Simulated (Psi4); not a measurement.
# TPSSh/def2-TZVPPD (core potential) run of AgI (SMILES [Ag][I])

Aim: the energy change on altering one bond length of AgI at TPSSh/def2-TZVPPD (core potential), from 2 runs. 

The calculation is run with Psi4 1.11.

1 further run of the same task is left out (set aside as unsound or not needed).

### 1 The molecule

AgI has 2 atoms, charge 0, and is taken as a singlet. SMILES: `[Ag][I]`. The bond length is the measured one.

Bond lengths: Ag1–I2 2.545 Å.

### 2 Energy and forces at TPSSh/def2-TZVPPD (core potential)

run.py reads:

```python
import numpy as np
from ase.calculators.psi4 import Psi4
from ase import Atoms

a = Atoms(['Ag', 'I'], positions=[
    [0.000000, 0.000000, 0.000000],
    [0.000000, 0.000000, 2.544621],
])
calc = Psi4(atoms=a, method='tpssh', basis='def2-TZVPPD', memory='1600MB', num_threads=1, charge=0, multiplicity=1, label='agi')
calc.psi4.set_options({'puream': True, 'e_convergence': 1e-09, 'd_convergence': 1e-08, 'scf_type': 'pk', 'dft_radial_points': 99, 'dft_spherical_points': 590})
a.calc = calc

forces = a.get_forces()
print(f'energy: {a.get_potential_energy():.6f} eV')
print('forces / eV A^-1')
print(np.round(forces, 5))
```

The run is started by

```console
$ python run.py
```

agi.dat:

```text
[...]
    !!!  WARNING: ECP capability is in beta. Please check occupations closely.  !!!
[...]
  Running in c1 symmetry.
[...]
  Nuclear repulsion =   98.780594465050001
[...]
  Multiplicity = 1
[...]
  Nalpha       = 22
  Nbeta        = 22
[...]
    Number of basis functions: 115
[...]
   @RKS iter   1:  -443.69247249393862   -1.39592e+00   1.18362e-02 DIIS/ADIIS
[...]
   @RKS iter  13:  -444.59904499876006   -4.20641e-12   9.09950e-09 DIIS
[...]
    Orbital Energies [Eh]
    ---------------------
    Doubly Occupied:
       1A     -6.727855     2A     -4.762783     3A     -4.754754
       4A     -4.754754     5A     -3.709047     6A     -2.318423
       7A     -2.312772     8A     -2.312772     9A     -1.836124
      10A     -1.833408    11A     -1.833408    12A     -1.826607
      13A     -1.826605    14A     -0.635689    15A     -0.361610
      16A     -0.347625    17A     -0.347625    18A     -0.335260
      19A     -0.335260    20A     -0.262882    21A     -0.230152
      22A     -0.230152
[...]
  @RKS Final Energy:  -444.59904499876006
   => Energetics <=
    Nuclear Repulsion Energy =             98.7805944650500010
    One-Electron Energy =                -976.6538161034144423
    Two-Electron Energy =                 466.0692676870665423
    DFT Exchange-Correlation Energy =     -32.7950910474622290
    Empirical Dispersion Energy =           0.0000000000000000
    VV10 Nonlocal Energy =                  0.0000000000000000
    Total Energy =                       -444.5990449987600641
[...]
 Multipole Moments:
 ------------------------------------------------------------------------------------
     Multipole            Electronic (a.u.)      Nuclear  (a.u.)        Total (a.u.)
 ------------------------------------------------------------------------------------
 L = 1.  Multiply by 2.5417464519 to convert [e a0] to [Debye]
 Dipole X            :          0.0000003            0.0000000            0.0000003
 Dipole Y            :         -0.0000003            0.0000000           -0.0000003
 Dipole Z            :         -7.2651383            5.3769451           -1.8881933
 Magnitude           :                                                    1.8881933
[...]
  -Total Gradient:
     Atom            X                  Y                   Z
    ------   -----------------  -----------------  -----------------
       1       -0.000000000254     0.000000000313     0.003200971638
       2        0.000000000256    -0.000000000315    -0.003216701919
[...]
```

On the terminal:

```text
energy: -12098.156240 eV
forces / eV A^-1
[[ 0.      -0.      -0.1646 ]
 [-0.       0.       0.16541]]
```

It took 32 s on 1 thread of Intel Xeon 6975P-C (Granite Rapids), shared host; peak memory 0.72 GiB.

### 3 The distorted shape, same level

calc.py reads:

```python
import psi4

psi4.set_memory(1600000000)
psi4.set_num_threads(1)
psi4.core.set_output_file('run.log', False)

mol = psi4.geometry("""
0 1
Ag
I 1 5.5982
symmetry c1
no_reorient
no_com
""")

psi4.set_options({
    'basis': 'def2-TZVPPD',
    'reference': 'rks',
    'puream': True,
    'e_convergence': 1e-09,
    'd_convergence': 1e-08,
    'scf_type': 'pk',
    'dft_radial_points': 99,
    'dft_spherical_points': 590,
})

e, wfn = psi4.gradient("TPSSH", return_wfn=True)
psi4.oeprop(wfn, "LOWDIN_CHARGES", "MAYER_INDICES", "WIBERG_LOWDIN_INDICES")
print('gradient / Eh bohr^-1')
print(e.np.round(6))
print(f'energy = {wfn.energy():.10f} Eh')
```

The run is started by

```console
$ python calc.py
```

run.log:

```text
[...]
    !!!  WARNING: ECP capability is in beta. Please check occupations closely.  !!!
[...]
  Running in c1 symmetry.
[...]
  Nuclear repulsion =   44.899999119047195
[...]
  Multiplicity = 1
[...]
  Nalpha       = 22
  Nbeta        = 22
[...]
    Number of basis functions: 115
[...]
   @RKS iter   1:  -443.81827256455301   -1.85523e+00   9.67557e-03 ADIIS/DIIS
[...]
   @RKS iter  59:  -444.49635377215805   -4.94538e-12   5.73138e-09 DIIS
[...]
    Orbital Energies [Eh]
    ---------------------
    Doubly Occupied:
       1A     -6.702436     2A     -4.738995     3A     -4.728445
       4A     -4.728445     5A     -3.738778     6A     -2.345223
       7A     -2.345223     8A     -2.345033     9A     -1.811384
      10A     -1.808447    11A     -1.808447    12A     -1.799708
      13A     -1.799706    14A     -0.597988    15A     -0.370824
      16A     -0.370823    17A     -0.370529    18A     -0.370529
      19A     -0.370429    20A     -0.213787    21A     -0.205885
      22A     -0.205885
[...]
  @RKS Final Energy:  -444.49635377215805
   => Energetics <=
    Nuclear Repulsion Energy =             44.8999991190471945
    One-Electron Energy =                -868.9601138958228148
    Two-Electron Energy =                 412.2954003547409911
    DFT Exchange-Correlation Energy =     -32.7316393501233591
    Empirical Dispersion Energy =           0.0000000000000000
    VV10 Nonlocal Energy =                  0.0000000000000000
    Total Energy =                       -444.4963537721580451
[...]
 Multipole Moments:
 ------------------------------------------------------------------------------------
     Multipole            Electronic (a.u.)      Nuclear  (a.u.)        Total (a.u.)
 ------------------------------------------------------------------------------------
 L = 1.  Multiply by 2.5417464519 to convert [e a0] to [Debye]
 Dipole X            :          0.0000002            0.0000000            0.0000002
 Dipole Y            :         -0.0000002            0.0000000           -0.0000002
 Dipole Z            :        -15.8084244           11.8293505           -3.9790739
 Magnitude           :                                                    3.9790739
[...]
  -Total Gradient:
     Atom            X                  Y                   Z
    ------   -----------------  -----------------  -----------------
       1        0.000000001261    -0.000000001336    -0.004666080125
       2       -0.000000001262     0.000000001336     0.004664165828
[...]
```

Standard output:

```text
gradient / Eh bohr^-1
[[ 0.       -0.       -0.004666]
 [-0.        0.        0.004664]]
energy = -444.4963537722 Eh
```

Run time: 51 s. Hardware: 1 thread of Intel Xeon 6975P-C (Granite Rapids), shared host; peak memory 0.69 GiB.

### 4 Results

At TPSSh/def2-TZVPPD (core potential):

| quantity | value |
| --- | --- |
| first shape: total energy | -444.59904 Eh |
| first shape: dipole moment | 4.80 D |
| first shape: HOMO energy | -6.26 eV |
| first shape: LUMO energy | -3.39 eV |
| first shape: HOMO–LUMO gap | 2.87 eV |
| first shape: largest force on an atom | 0.165 eV/Å |
| distorted shape: total energy | -444.49635 Eh |
| distorted shape: dipole moment | 10.11 D |
| distorted shape: HOMO energy | -5.60 eV |
| distorted shape: LUMO energy | -5.41 eV |
| distorted shape: HOMO–LUMO gap | 0.19 eV |
| distorted shape: largest force on an atom | 0.240 eV/Å |
| energy change with the Ag1–I2 bond stretched from 2.545 to 5.598 Å | 2.794 eV |

One bond (distorted shape) is far stretched, which a spin-restricted single reference describes badly; a broken-symmetry solution may lie lower. With the Ag1–I2 bond stretched from 2.545 to 5.598 Å the energy rises by 2.79 eV (270 kJ/mol). The first shape isn't relaxed at this level, so the change isn't measured from a minimum. A restricted reference can't describe the breaking bond well at this length.
